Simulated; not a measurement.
# H8NSi3: the cost of one run

Computed with an electronic-structure code, driven from Python. Level of theory: CAM-B3LYP/cc-pVTZ.

## Step 1: The structure

Bond lengths: Si1–N2 1.790 Å, N2–Si3 1.791 Å, Si3–Si4 2.232 Å, Si1–H5 1.471 Å, Si1–H6 1.471 Å, N2–H7 1.044 Å, Si3–H8 1.471 Å, Si3–H9 1.471 Å, Si4–H10 1.470 Å, Si4–H11 1.470 Å, Si4–H12 1.470 Å. Angles (14 of 18 angles, heavy atoms first): Si1–N2–Si3 107.4°, N2–Si3–Si4 109.2°, Si1–N2–H7 106.8°, Si3–N2–H7 106.8°, N2–Si1–H5 109.9°, N2–Si1–H6 110.0°, N2–Si3–H8 109.9°, N2–Si3–H9 109.8°, Si4–Si3–H8 109.1°, Si4–Si3–H9 109.1°, Si3–Si4–H10 109.4°, Si3–Si4–H11 109.4°, Si3–Si4–H12 109.3°, H5–Si1–H6 110.1°.

No structure file is read: the coordinates are typed or built in the script.

## Step 2: Script

h8nsi3_tae.py reads:

```python
"""Energy to split H8NSi3 into its atoms."""

from collections import Counter

import dft as az

BASIS_SET = "cc-pVTZ"
FUNCTIONAL = "cam_b3lyp"


def total_energy(molecule, charge=0, unpaired=0):
    calc = (
        molecule.calculation()
        .basis(gaussian=BASIS_SET)
        .functional(FUNCTIONAL)
    )
    if charge:
        calc = calc.charge(charge)
    if unpaired:
        calc = calc.spin("collinear", total=unpaired)
    report = calc.run().report
    if report["published_state_doubts"]:
        print("  doubts:", report["published_state_doubts"])
    return report["free_energy_ev"]

GEOMETRY = """
Si    2.42810    0.96000    0.57190
N     0.75910    0.48360    1.01120
Si    0.00430   -0.23140   -0.44670
Si   -2.10160   -0.80530    0.02130
H     3.20190   -0.22900    0.18300
H     2.40070    1.92880   -0.53510
H     0.23870    1.36470    1.21990
H     0.00310    0.75020   -1.54260
H     0.75050   -1.43110   -0.85600
H    -2.10720   -1.78930    1.11380
H    -2.72600   -1.39170   -1.17380
H    -2.85150    0.39050    0.43310
"""


def main() -> None:
    h8nsi3 = az.Crystal.molecule()
    for line in GEOMETRY.strip().splitlines():
        symbol, *xyz = line.split()
        h8nsi3 = h8nsi3.atom(symbol, [float(v) for v in xyz])

    # Hund ground states
    unpaired = {"Si": 2, "N": 3, "H": 1}
    counts = Counter(site.symbol for site in h8nsi3.cartesian_sites)
    atom_energy = {s: total_energy(az.Crystal.molecule().atom(s, (0, 0, 0)), 0, unpaired[s]) for s in counts}
    whole = total_energy(h8nsi3, 0, 1)
    for s, e in atom_energy.items():
        print(f"{s:2s} x{counts[s]}  {e:14.5f} eV")
    print(f"H8NSi3: {whole:.5f} eV")
    split = sum(counts[s] * e for s, e in atom_energy.items()) - whole
    print(f"atomisation energy (no zero-point term): {split:.3f} eV, {split / sum(counts.values()):.3f} eV an atom")


if __name__ == "__main__":
    main()
```

## Step 3: The input behind the calls

The package turns the script's settings into the engine's input (first run):

```yaml
crystal:
  periodic: [false, false, false]
  atoms:
    - { symbol: Si, position_ang: [0.0, 0.0, 0.0] }
basis:
  gaussian:
    orbitals: cc-pVTZ
hamiltonian:
  xc: cam_b3lyp
magnetization:
  spin_polarized: true
  initial_magnetization: 2.0
```

## Step 4: Launch

Run with:

```
$ python h8nsi3_tae.py
```

**Question.** How long does this script take on 1 thread of Arm Neoverse V2, shared host, and how much memory does it need?

About 22 s, with a peak of 1.1 GiB.
